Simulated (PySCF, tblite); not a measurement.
# C₄H₁₀BNSe: geometry, infrared bands and NMR shifts

Aim: predict the infrared bands and NMR shifts of C₄H₁₀BNSe (`[BH3-][N+]#CC[Se]CC`).

Computed with tblite 0.8.0 and PySCF 2.14.0, with density-fitted response routines of our own, on a single molecule in the gas phase. Atoms are numbered from 0 throughout.

**1. The starting structure**

17 atoms, charge 0, multiplicity 1; geometry from: force field or distance geometry start.

Bonds of the start (Å): B0–N1 1.48, N1–C2 1.17, C2–C3 1.47, C3–Se4 1.95, Se4–C5 1.92, C5–C6 1.49, B0–H7 1.20, B0–H8 1.20, B0–H9 1.18, C3–H10 1.12, C3–H11 1.09, C5–H12 1.12, C5–H13 1.12, C6–H14 1.09, C6–H15 1.12, C6–H16 1.13.

**2. Relaxing the molecule with GFN2-xTB**

The job: settings as JSON, then the geometry in Å.

```
{"job": {"kind": "relax", "xc": "GFN2-xTB", "basis": "xTB"}, "charge": 0, "multiplicity": 1}
B     -3.669100     0.884900     0.621800
N     -2.485600     0.142300     0.125100
C     -1.544000    -0.454600    -0.231200
C     -0.359900    -1.183500    -0.716500
Se     0.919800    -1.370100     0.747400
C      2.645300    -0.615700     0.351300
C      2.645300     0.736600    -0.283000
H     -4.391500     0.094100     1.154300
H     -3.352800     1.699400     1.449000
H     -4.196800     1.483500    -0.251800
H     -0.745800    -2.169700    -1.073000
H      0.151600    -0.611400    -1.490100
H      3.178400    -1.395300    -0.249600
H      3.212800    -0.590500     1.315200
H      1.783400     0.858900    -0.940200
H      3.611200     0.993600    -0.786200
H      2.590700     1.509400     0.546400
```

Run with:

```console
$ OMP_NUM_THREADS=1 python probes_run.py task.json out
```

This one command runs all jobs of the session in turn.

What it wrote:

```text
step      E/eV     max force
  0    -569.58189    2.028
  1    -569.76731    2.700
  2    -569.75963    4.653
  3    -569.91148    0.826
  4    -569.94247    0.583
  5    -569.97827    0.595
  6    -569.99407    0.406
  7    -570.00579    0.257
  8    -570.01613    0.317
  9    -570.02611    0.339
 10    -570.03511    0.246
 11    -570.04338    0.295
 12    -570.05097    0.257
 13    -570.05880    0.339
 14    -570.06682    0.273
 15    -570.07493    0.230
 16    -570.08371    0.254
 17    -570.09367    0.326
 18    -570.10409    0.354
 19    -570.11314    0.208
 20    -570.12029    0.200
 21    -570.12619    0.185
 22    -570.13074    0.184
 23    -570.13354    0.118
 24    -570.13516    0.095
 25    -570.13648    0.093
 26    -570.13801    0.120
 27    -570.13950    0.129
 28    -570.14064    0.080
 29    -570.14159    0.077
 30    -570.14272    0.101
 31    -570.14417    0.163
 32    -570.14560    0.155
 33    -570.14657    0.078
 34    -570.14724    0.061
 35    -570.14791    0.076
 36    -570.14862    0.108
 37    -570.14926    0.089
 38    -570.14982    0.059
 39    -570.15039    0.068
 40    -570.15108    0.091
 41    -570.15188    0.109
 42    -570.15259    0.075
 43    -570.15314    0.068
 44    -570.15366    0.069
 45    -570.15432    0.083
 46    -570.15511    0.079
 47    -570.15582    0.065
 48    -570.15650    0.068
 49    -570.15720    0.067
 50    -570.15787    0.059
 51    -570.15837    0.052
 52    -570.15873    0.053
 53    -570.15916    0.064
 54    -570.15980    0.080
 55    -570.16061    0.085
 56    -570.16134    0.075
 57    -570.16185    0.057
 58    -570.16222    0.053
 59    -570.16262    0.054
 60    -570.16305    0.071
 61    -570.16338    0.051
 62    -570.16356    0.038
 63    -570.16369    0.033
 64    -570.16384    0.042
 65    -570.16403    0.059
 66    -570.16424    0.041
 67    -570.16442    0.040
 68    -570.16463    0.039
 69    -570.16500    0.070
 70    -570.16560    0.101
 71    -570.16647    0.104
 72    -570.16749    0.087
 73    -570.16860    0.094
 74    -570.16988    0.120
 75    -570.17132    0.126
 76    -570.17234    0.083
 77    -570.17216    0.128
 78    -570.17310    0.057
 79    -570.17327    0.048
 80    -570.17358    0.039
 81    -570.17409    0.028
 82    -570.17431    0.031
 83    -570.17446    0.019
 84    -570.17451    0.020
 85    -570.17457    0.019
 86    -570.17464    0.023
 87    -570.17475    0.025
 88    -570.17488    0.032
 89    -570.17502    0.031
 90    -570.17516    0.026
 91    -570.17529    0.037
 92    -570.17546    0.038
 93    -570.17570    0.062
 94    -570.17612    0.086
 95    -570.17685    0.094
 96    -570.17786    0.089
 97    -570.17886    0.084
 98    -570.17958    0.073
 99    -570.17938    0.107
100    -570.18053    0.112
101    -570.18113    0.073
102    -570.18264    0.051
103    -570.18407    0.096
104    -570.18497    0.088
105    -570.18635    0.097
106    -570.18810    0.188
107    -570.18848    0.456
108    -570.19243    0.149
109    -570.19476    0.455
110    -570.19837    0.245
111    -570.20082    0.152
112    -570.20239    0.325
113    -570.20486    0.337
114    -570.20789    0.128
115    -570.21060    0.112
116    -570.21270    0.294
117    -570.21539    0.115
118    -570.21741    0.125
119    -570.22064    0.157
120    -570.22454    0.199
121    -570.22671    0.417
122    -570.22883    0.471
123    -570.23634    0.192
124    -570.24040    0.186
125    -570.24731    0.230
126    -570.25062    0.203
127    -570.25321    0.181
128    -570.25487    0.253
129    -570.25828    0.189
130    -570.25968    0.148
131    -570.26044    0.113
132    -570.26230    0.120
133    -570.26352    0.135
134    -570.26507    0.114
135    -570.26620    0.078
136    -570.26685    0.079
137    -570.26776    0.053
138    -570.26831    0.061
139    -570.26861    0.040
140    -570.26878    0.028
141    -570.26892    0.023
142    -570.26904    0.029
143    -570.26919    0.042
144    -570.26941    0.044
145    -570.26973    0.051
146    -570.27014    0.063
147    -570.27052    0.063
148    -570.27079    0.043
149    -570.27097    0.042
150    -570.27112    0.029
151    -570.27127    0.029
152    -570.27140    0.026
153    -570.27148    0.017
154    -570.27153    0.017
155    -570.27157    0.016
156    -570.27162    0.021
157    -570.27167    0.016
158    -570.27171    0.011
159    -570.27173    0.009
```

Step by step: (not every step is listed) (the energy doesn't fall at every step)

```
step  energy from step 0 (eV)  largest force (eV/Å)
   0                   0.0000                2.0276
   1                  -0.1854                2.6997
   2                  -0.1777                4.6533
   3                  -0.3296                0.8255
   4                  -0.3606                0.5830
   5                  -0.3964                0.5954
   6                  -0.4122                0.4058
   7                  -0.4239                0.2572
   8                  -0.4342                0.3172
  22                  -0.5488                0.1835
  36                  -0.5667                0.1081
  50                  -0.5760                0.0589
  64                  -0.5820                0.0416
  78                  -0.5912                0.0570
  92                  -0.5936                0.0377
 106                  -0.6062                0.1881
 120                  -0.6427                0.1991
 134                  -0.6832                0.1139
 148                  -0.6889                0.0435
 154                  -0.6896                0.0168
 155                  -0.6897                0.0158
 156                  -0.6897                0.0206
 157                  -0.6898                0.0159
 158                  -0.6898                0.0108
 159                  -0.6898                0.0092
```

Distances of close pairs at the start and the end, largest changes first:

```
  bond  before (Å)  after (Å)  change (Å)
C3–Se4       1.953      2.011      +0.058
 C2–C3       1.473      1.419      -0.054
Se4–C5       1.924      1.978      +0.053
C6–H16       1.135      1.088      -0.047
C6–H15       1.119      1.089      -0.030
C5–H12       1.119      1.091      -0.028
C5–H13       1.119      1.092      -0.027
C3–H10       1.117      1.092      -0.025
```

The next job starts from the end point, and lists it.

**3. Harmonic vibrations with GFN2-xTB**

The job: settings as JSON, then the geometry in Å.

```
{"job": {"kind": "ir", "xc": "GFN2-xTB", "basis": "xTB"}, "charge": 0, "multiplicity": 1}
B     -2.573668     1.245816     0.198824
N     -1.794711     0.022263     0.035180
C     -1.167742    -0.934935    -0.108573
C     -0.322898    -2.064345    -0.261770
Se     1.400812    -1.833487     0.747658
C      2.122614    -0.272284    -0.228869
C      1.669912     1.057779     0.338895
H     -3.633193     0.914468     0.630288
H     -1.950059     1.912256     0.969812
H     -2.637695     1.737081    -0.886981
H     -0.782094    -2.962904     0.156299
H     -0.063799    -2.226395    -1.311130
H      1.828688    -0.392998    -1.272976
H      3.206487    -0.379167    -0.154305
H      0.590853     1.172785     0.275651
H      2.132786     1.868647    -0.220813
H      1.966711     1.147450     1.381825
```

What it wrote:

```text
mode    cm-1     km/mol
  1      21.7      6.46
  2      34.3      1.04
  3      76.5      4.41
  4      86.4      2.08
  5     144.2      0.81
  6     177.1      0.28
  7     193.9      0.10
  8     236.0      0.07
  9     271.0      0.19
 10     319.6      0.06
 11     371.2      1.62
 12     530.5      6.83
 13     541.2     12.46
 14     711.8     63.38
 15     730.5      4.56
 16     777.0     26.04
 17     846.9     14.60
 18     855.1      5.61
 19     995.1      0.76
 20    1003.3     10.81
 21    1066.7      3.91
 22    1069.9      4.99
 23    1083.1    164.81
 24    1099.8     37.48
 25    1131.2      7.11
 26    1165.3      5.62
 27    1170.8     19.08
 28    1218.8      9.01
 29    1231.8     32.12
 30    1365.9     12.29
 31    1408.0      7.41
 32    1431.5      0.34
 33    1486.1      5.97
 34    1489.8      2.91
 35    2343.4    140.23
 36    2399.1    163.70
 37    2420.9    199.66
 38    2445.0    258.36
 39    2932.5      2.15
 40    2951.9      1.82
 41    2960.1     17.02
 42    2967.8     14.13
 43    3024.1     28.20
 44    3036.5     15.87
 45    3055.3      4.35
```

Which atoms move in the most intense modes:

```
cm⁻¹  km/mol                                atoms
 712    63.4                     B0 49 %, C3 28 %
1083   164.8  H11 29 %, N1 24 %, C3 16 %, C2 13 %
1100    37.5   H8 28 %, H9 26 %, H7 25 %, B0 18 %
1232    32.1          H13 54 %, C5 15 %, H12 15 %
2343   140.2                     C2 56 %, N1 39 %
2399   163.7                              H8 80 %
2421   199.7                              H9 75 %
2445   258.4                              H7 82 %
```

**4. Shielding tensors: PBE0/pcSseg-1**

Settings changed since step 3:

```diff
@@ -1,2 +1,2 @@
-{"job": {"kind": "ir", "xc": "GFN2-xTB", "basis": "xTB"}, "charge": 0, "multiplicity": 1}
+{"job": {"kind": "nmr", "xc": "PBE0", "basis": "pcSseg-1"}, "charge": 0, "multiplicity": 1}
 B     -2.573668     1.245816     0.198824
```

Method: GIAO PBE0/pcSseg-1 NMR shielding, non-relativistic, gas phase.

What it wrote:

```text
coarse grid: 63072 points
cycle   1  E = -2638.5979716671  dE = -2.867e-01  |g| = 8.340e-01  |ddm| = 3.685e+00
cycle   2  E = -2638.3890531550  dE =  2.089e-01  |g| = 1.141e+00  |ddm| = 1.354e+00
cycle   3  E = -2638.6514658080  dE = -2.624e-01  |g| = 4.440e-01  |ddm| = 1.070e+00
cycle   4  E = -2638.6924682961  dE = -4.100e-02  |g| = 9.577e-02  |ddm| = 2.741e-01
cycle   5  E = -2638.6941407037  dE = -1.672e-03  |g| = 2.166e-02  |ddm| = 8.420e-02
cycle   6  E = -2638.6942662701  dE = -1.256e-04  |g| = 6.909e-03  |ddm| = 2.611e-02
cycle   7  E = -2638.6942778867  dE = -1.162e-05  |g| = 1.963e-03  |ddm| = 7.292e-03
cycle   8  E = -2638.6942788272  dE = -9.406e-07  |g| = 3.973e-04  |ddm| = 1.949e-03
final grid: 133832 points
cycle   9  E = -2638.6942332241  dE = -1.241e-08  |g| = 5.271e-04  |ddm| = 1.771e-03
cycle  10  E = -2638.6942331213  dE =  1.028e-07  |g| = 8.634e-04  |ddm| = 1.091e-03
cycle  11  E = -2638.6942332829  dE = -1.616e-07  |g| = 1.847e-04  |ddm| = 6.245e-04
cycle  12  E = -2638.6942332908  dE = -7.864e-09  |g| = 2.106e-05  |ddm| = 1.325e-04
cycle  13  E = -2638.6942332909  dE = -1.155e-10  |g| = 3.725e-06  |ddm| = 2.258e-05
converged SCF energy = -2638.6942332909

GIAO shielding tensors (ppm)
atom      isotropic    diamagn.    paramagn.     s11        s22        s33       span
  0 B      143.722     193.832     -50.111    132.420    132.585    166.161     33.740
  1 N       26.792     329.344    -302.552   -118.018    -98.331    296.724    414.742
  2 C       72.511     269.759    -197.248    -28.463    -12.122    258.118    286.582
  3 C      169.980     248.108     -78.129    157.925    172.517    179.497     21.571
  4 Se    1324.655    2998.203   -1673.548    939.001   1266.997   1767.966    828.965
  5 C      150.167     248.559     -98.392    136.796    141.709    171.995     35.200
  6 C      166.441     249.513     -83.072    147.564    166.032    185.725     38.161
  7 H       29.821      28.689       1.132     26.346     28.688     34.428      8.082
  8 H       29.818      30.792      -0.974     26.327     29.408     33.721      7.394
  9 H       29.868      30.146      -0.278     26.588     28.660     34.357      7.769
 10 H       28.736      26.954       1.782     22.190     26.609     37.410     15.220
 11 H       28.143      28.581      -0.438     21.751     27.146     35.533     13.782
 12 H       28.977      31.563      -2.587     23.961     27.927     35.042     11.082
 13 H       28.808      29.245      -0.437     22.075     27.734     36.615     14.539
 14 H       29.547      33.340      -3.793     23.553     29.435     35.653     12.101
 15 H       30.107      29.841       0.266     25.062     26.924     38.336     13.274
 16 H       30.126      30.682      -0.556     26.310     28.148     35.920      9.610
```

It took 37 s on 1 thread of Arm Neoverse V2, shared host; peak memory 0.8 GiB.

The references, computed at this level on geometries of the same kind, shield at (ppm): 1H TMS 31.72, 13C TMS 186.9, 15N NH3 267.7, 11B BF3·OEt2 100.1, 77Se Me2Se 1758. Their shielding less the atom's gives the shift. The references are single molecules in the gas phase, so shifts against H2O, NH3, PH3, H3PO4 or CFCl3 are not on the usual liquid scales and can be off by tens of ppm. Atoms listed in one row are averaged.

```
        atoms                                          environment  σ (ppm)  δ (ppm)
           C2                                nitrilium-type carbon     72.5    114.4
           C5                                 sp3 CH2 bonded to Se    150.2     36.8
           C6                                        methyl carbon    166.4     20.5
           C3                 sp3 CH2 bonded to Se, α to a nitrile    170.0     16.9
     H10, H11  hydrogen on an sp3 CH2 bonded to Se, α to a nitrile    28.44     3.28
     H12, H13                  hydrogen on an sp3 CH2 bonded to Se    28.89     2.82
   H7, H8, H9                      hydrogen on a boron bonded to N    29.84     1.88
H14, H15, H16                          hydrogen on a methyl carbon    29.93     1.79
           B0                               boron bonded to N, 3 H    143.7    -43.7
           N1                     donor nitrogen of a Lewis adduct     26.8    240.9
          Se4                               selenium bonded to 2 C     1325      434
```

Charges from the same density, by scheme (e):

```
atoms  Mulliken    IAO  Hirshfeld  ESP fit
   B0     -0.12  -0.43      -0.10    -0.13
   N1     -0.27   0.04       0.01    -0.16
   C2      0.29   0.19       0.15     0.59
   C3     -0.26  -0.40      -0.06    -0.94
  Se4     -0.04   0.16       0.08    -0.01
   C5     -0.34  -0.35      -0.07    -0.23
   C6     -0.27  -0.42      -0.12     0.20
```

Mayer bond orders: B0–N1 0.79, N1–C2 2.53, C2–C3 1.01, C3–Se4 1.01, Se4–C5 1.01, C5–C6 1.02.

Orbitals, density, ELF and potential are computed afterwards from the orbital file.

Frontier orbitals at PBE0/pcSseg-1, with the share of their density that lies nearest to each atom:

```
orbital  energy (eV)                     lies on
   HOMO        -7.12                    Se4 78 %
   LUMO        -1.58  Se4 37 %; C2 17 %; N1 16 %
```

ELF in a plane through or near 8 of the atoms.

Ten even steps from '0' (0.00) to '9' (1.00):
```
0000000000000000000000000000
0000000000000000000000000000
0000000000000000000000000000
0000000000000000000000000000
0000000003530000000000000000
0000000038972000015410000000
0000000027975760069851000000
0000001014229991059852000000
0000199957868970024203652000
0000499976641201577318997100
0000047656630047837738997100
0000000135422262487512762000
0000002577556594275200000000
0000005787455647552000000000
0000002675125674000000000000
0000000121002686000000000000
0000000000000352000000000000
0000000000000000000000000000
0000000000000000000000000000
0000000000000000000000000000
```
The map spans 12.7 Å across and 11.2 Å up, centred on the molecule. Atoms in the plane (x, y in Å): B0 (2.8, 0.6), N1 (1.7, -0.4), C2 (0.9, -1.2), C3 (-0.2, -2.1), C5 (-2.1, 0.2), C6 (-1.4, 1.5), H13 (-3.2, 0.4), H14 (-0.3, 1.3).

On the surface of density 0.002 e/bohr³ the electrostatic potential runs from -1.51 to 1.86 V.

**5. Summary of results**

| quantity | value |
| --- | --- |
| strongest single infrared mode (GFN2-xTB) | 2445 cm⁻¹, 258 km/mol |
| zero-point energy (GFN2-xTB) | 81.3 kcal/mol |
| 13C shifts against TMS (PBE0/pcSseg-1) | 114.4, 36.8, 20.5, 16.9 ppm |
| 1H shifts against TMS (PBE0/pcSseg-1, means over atoms taken as alike) | 3.28, 2.82, 1.88, 1.79 ppm |
| 11B shifts against BF3·OEt2 (PBE0/pcSseg-1) | -43.7 ppm |
| 15N shifts against NH3 (PBE0/pcSseg-1) | 240.9 ppm |
| 77Se shifts against Me2Se (PBE0/pcSseg-1) | 434 ppm |
| surface potential, least and greatest | -1.51 V and 1.86 V |

In words: Over 159 steps the energy fell by 0.690 eV; of the close pairs, C3–Se4 changed most, 1.953 to 2.011 Å. All 45 modes are real, so the xTB geometry is a minimum. The strongest single mode, at 2445 cm⁻¹, moves mainly H7. Unscaled tight-binding wavenumbers are off by several per cent, some by more. Its intensities can rank the bands wrongly. At PBE0/pcSseg-1: The widest tensor belongs to Se4: span 829 ppm, with a paramagnetic part of -1674 ppm. By nearest atom (PBE0/pcSseg-1), the HOMO sits on Se4 78 % and the LUMO on Se4 37 %; C2 17 %. Spin-orbit coupling is left out, which matters for shieldings and couplings at and beside the heavy atoms.
